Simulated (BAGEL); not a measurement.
# AlGeH4Cl (SMILES [Cl][AlH][GeH3]): a chain of runs

Aim: a single-point energy (HF/cc-pVDZ), then a single-point energy (NEVPT2(2,2)/cc-pVDZ) of AlGeH4Cl. 

Program for the calculation: BAGEL 1.2.2.

2 further runs of the same task are left out: 2 set aside as unsound or not needed.

### Step 1. The molecule

AlGeH4Cl: 7 atoms, total charge 0, spin state singlet. As SMILES, `[Cl][AlH][GeH3]`. One bond was lengthened or shortened from a relaxed shape.

Bond lengths: Cl1–Al2 2.102 Å, Al2–Ge3 2.467 Å, Al2–H4 1.343 Å, Ge3–H5 1.540 Å, Ge3–H6 1.540 Å, Ge3–H7 1.540 Å. Angles: Cl1–Al2–Ge3 116.8°, Cl1–Al2–H4 116.5°, Ge3–Al2–H4 126.7°, Al2–Ge3–H5 111.0°, Al2–Ge3–H6 111.0°, Al2–Ge3–H7 112.3°, H5–Ge3–H6 107.2°, H5–Ge3–H7 107.6°, H6–Ge3–H7 107.6°.

### Step 2. A single-point energy at HF/cc-pVDZ (density fitting with svp-jkfit) (run 1)

Input file input.json:

```json
{ "bagel" : [

{
  "title" : "molecule",
  "basis" : "cc-pvdz.json",
  "df_basis" : "svp-jkfit",
  "angstrom" : "true",
  "geometry" : [
    { "atom" : "Cl", "xyz" : [      -2.378559,      -1.724806,      -0.076572 ] },
    { "atom" : "Al", "xyz" : [      -0.304659,      -1.512306,       0.194828 ] },
    { "atom" : "Ge", "xyz" : [       0.621841,       0.762194,      -0.042972 ] },
    { "atom" : "H", "xyz" : [       0.379500,      -2.632000,       0.480000 ] },
    { "atom" : "H", "xyz" : [       0.346441,       1.324894,      -1.449572 ] },
    { "atom" : "H", "xyz" : [      -0.023259,       1.728794,       0.967128 ] },
    { "atom" : "H", "xyz" : [       2.144441,       0.799694,       0.183428 ] }
  ]
},

{ "title" : "hf" },

{ "title" : "print", "file" : "orbitals.molden", "orbitals" : "true" }

]}
```

The basis set cc-pVDZ is read from a file made from the Basis Set Exchange's data (not shown).

Run with:

```sh
$ BAGEL_NUM_THREADS=1 BAGEL input.json > input.out
```

Standard output:

```text
* using 1 threads per process

  ===============================================================
  ===============================================================

  *** Geometry ***

  { "atom" : "Cl", "xyz" : [     -4.494825,     -3.259411,     -0.144700 ] },
  { "atom" : "Al", "xyz" : [     -0.575722,     -2.857844,      0.368172 ] },
  { "atom" : "Ge", "xyz" : [      1.175109,      1.440338,     -0.081205 ] },
  { "atom" : "H", "xyz" : [      0.717151,     -4.973759,      0.907069 ] },
  { "atom" : "H", "xyz" : [      0.654679,      2.503687,     -2.739294 ] },
  { "atom" : "H", "xyz" : [     -0.043953,      3.266947,      1.827607 ] },
  { "atom" : "H", "xyz" : [      4.052406,      1.511203,      0.346629 ] },

  Number of auxiliary basis functions:      594

  Since a DF basis is specified, we compute 2- and 3-index integrals:
    o Being stored without compression. Storage requirement is 0.033 GB

  Number of basis functions:       83
  Number of electrons      :       66

    * METHOD: MOLECULE                             0.38

  *** RHF ***

  === Nuclear Repulsion ===
   277.8681644569

      * DIIS with orbital gradients will be used.

  === RHF iteration (cc-pvdz.json) ===
      0      -2779.05810026          0.00694958           0.15
      1      -2779.12119955          0.00249083           0.15
      2      -2779.12816098          0.00080053           0.15
      3      -2779.12894589          0.00008452           0.15
      4      -2779.12895410          0.00002457           0.15
      5      -2779.12895492          0.00000516           0.15
      6      -2779.12895496          0.00000112           0.15
      7      -2779.12895496          0.00000023           0.15
      8      -2779.12895496          0.00000008           0.15
      9      -2779.12895496          0.00000003           0.15
     10      -2779.12895496          0.00000001           0.15
    * SCF iteration converged.

    * Permanent dipole moment:
           (   -0.628774,     0.182040,    -0.123262) a.u.

    * METHOD: HF                                   1.94

    * METHOD: PRINT                                0.01

  ===============================================================
```

Run time: 2.5 s. Hardware: 1 thread of Arm Neoverse V2, shared host; peak memory 0.15 GiB.

### Step 3. A single-point energy at NEVPT2(2,2)/cc-pVDZ (density fitting with svp-jkfit) (run 2)

Input file input.json:

```json
{ "bagel" : [

{
  "title" : "molecule",
  "basis" : "cc-pvdz.json",
  "df_basis" : "svp-jkfit",
  "angstrom" : true,
  "geometry" : [
    { "atom" : "Cl", "xyz" : [   -2.378559,   -1.724806,   -0.076572 ] },
    { "atom" : "Al", "xyz" : [   -0.304659,   -1.512306,    0.194828 ] },
    { "atom" : "Ge", "xyz" : [    0.621841,    0.762194,   -0.042972 ] },
    { "atom" : "H", "xyz" : [    0.379500,   -2.632000,    0.480000 ] },
    { "atom" : "H", "xyz" : [    0.346441,    1.324894,   -1.449572 ] },
    { "atom" : "H", "xyz" : [   -0.023259,    1.728794,    0.967128 ] },
    { "atom" : "H", "xyz" : [    2.144441,    0.799694,    0.183428 ] }
  ]
},
{ "title" : "hf" },
{ "title" : "casscf", "nstate" : 1, "nact" : 2, "nclosed" : 32, "active" : [27, 37], "maxiter" : 200, "natocc" : true },
{ "title" : "nevpt2", "nstate" : 1, "nact" : 2, "nclosed" : 32, "active" : [27, 37], "maxiter" : 200, "natocc" : true, "ncore" : 19 },
{ "title" : "print", "file" : "orbitals.molden", "orbitals" : true }

]}
```

The basis set cc-pVDZ is read from a file made from the Basis Set Exchange's data (not shown).

Run with:

```sh
$ BAGEL_NUM_THREADS=1 BAGEL input.json > input.out
```

Standard output:

```text
* using 1 threads per process

  ===============================================================
  ===============================================================

  *** Geometry ***

  { "atom" : "Cl", "xyz" : [     -4.494825,     -3.259411,     -0.144700 ] },
  { "atom" : "Al", "xyz" : [     -0.575722,     -2.857844,      0.368172 ] },
  { "atom" : "Ge", "xyz" : [      1.175109,      1.440338,     -0.081205 ] },
  { "atom" : "H", "xyz" : [      0.717151,     -4.973759,      0.907069 ] },
  { "atom" : "H", "xyz" : [      0.654679,      2.503687,     -2.739294 ] },
  { "atom" : "H", "xyz" : [     -0.043953,      3.266947,      1.827607 ] },
  { "atom" : "H", "xyz" : [      4.052406,      1.511203,      0.346629 ] },

  Number of auxiliary basis functions:      594

  Since a DF basis is specified, we compute 2- and 3-index integrals:
    o Being stored without compression. Storage requirement is 0.033 GB

  Number of basis functions:       83
  Number of electrons      :       66

    * METHOD: MOLECULE                             0.38

  *** RHF ***

  === Nuclear Repulsion ===
   277.8681644569

      * DIIS with orbital gradients will be used.

  === RHF iteration (cc-pvdz.json) ===
      0      -2779.05810026          0.00694958           0.15
      1      -2779.12119955          0.00249083           0.15
      2      -2779.12816098          0.00080053           0.15
      3      -2779.12894589          0.00008452           0.15
      4      -2779.12895410          0.00002457           0.15
      5      -2779.12895492          0.00000516           0.15
      6      -2779.12895496          0.00000112           0.15
      7      -2779.12895496          0.00000023           0.15
      8      -2779.12895496          0.00000008           0.15
      9      -2779.12895496          0.00000003           0.15
     10      -2779.12895496          0.00000001           0.15
    * SCF iteration converged.

    * Permanent dipole moment:
           (   -0.628774,     0.182040,    -0.123262) a.u.

    * METHOD: HF                                   1.95

  ---------------------------
      CASSCF calculation
  ---------------------------

    ==== Active orbitals : =====
         Orbital 27
         Orbital 37
    ============================

    * nstate   :      1
    * nclosed  :     32
    * nact     :      2
    * nvirt    :     49
  === CASSCF iteration (cc-pvdz.json) ===

    * Using the second-order algorithm

      0  0     -2779.12906481     2.95e-05      0.04

      1  0     -2779.13097925     3.21e-04      0.54

      2  0     -2779.13912036     7.14e-04      0.63

      3  0     -2779.14063840     1.96e-04      0.80

      4  0     -2779.14066504     2.43e-05      0.82

      5  0     -2779.14066562     8.56e-06      0.84

      6  0     -2779.14066566     2.54e-06      0.86

      7  0     -2779.14066566     7.15e-07      0.88

      8  0     -2779.14066566     1.98e-07      0.86

      9  0     -2779.14066566     5.47e-08      0.80

     10  0     -2779.14066566     1.51e-08      0.71

     11  0     -2779.14066566     4.13e-09      0.65

    * Second-order optimization converged. *

     guess   0:   closed 1.                   open ..

  === FCI iteration ===

      0  0     -2779.12882926     6.77e-02      0.00
      1  0     -2779.14066429     5.53e-04      0.00
      2  0 *   -2779.14066566     1.47e-15      0.00

     * ci vector, state   0, <S^2> = 0.0000
       2.     0.9962034058
       .2    -0.0870561558

    * METHOD: CASSCF                               8.77

    * freezing 19 orbitals

  === DF-NEVPT2 calculation ===

    * 3-index integral transformation done
    * assembly done

      NEVPT2 correlation energy:   -0.3017255840      0.13

          (+0)     -0.2763251394
          (+0)'    -0.0009426468
          (+1)     -0.0037096338
          (+1)'    -0.0000000000
          (+2)     -0.0000741204
          (-1)     -0.0093259898
          (-1)'     0.0000000000
          (-2)     -0.0113480538

      NEVPT2 total energy:       -2779.4423912465

    * METHOD: NEVPT2                               0.37

    * METHOD: PRINT                                0.01

  ===============================================================
```

Run time: 12 s. Hardware: 1 thread of Arm Neoverse V2, shared host; peak memory 0.15 GiB.

### Step 4. Outcome

| quantity | value |
| --- | --- |
| run 1, HF/cc-pVDZ: total energy | -2779.12895 Eh |
| run 1, HF/cc-pVDZ: dipole moment | 1.69 D |
| run 1, HF/cc-pVDZ: HOMO energy | -10.30 eV |
| run 1, HF/cc-pVDZ: LUMO energy | 0.84 eV |
| run 1, HF/cc-pVDZ: HOMO–LUMO gap | 11.14 eV |
| run 2, NEVPT2(2,2)/cc-pVDZ: total energy | -2779.44239 Eh |
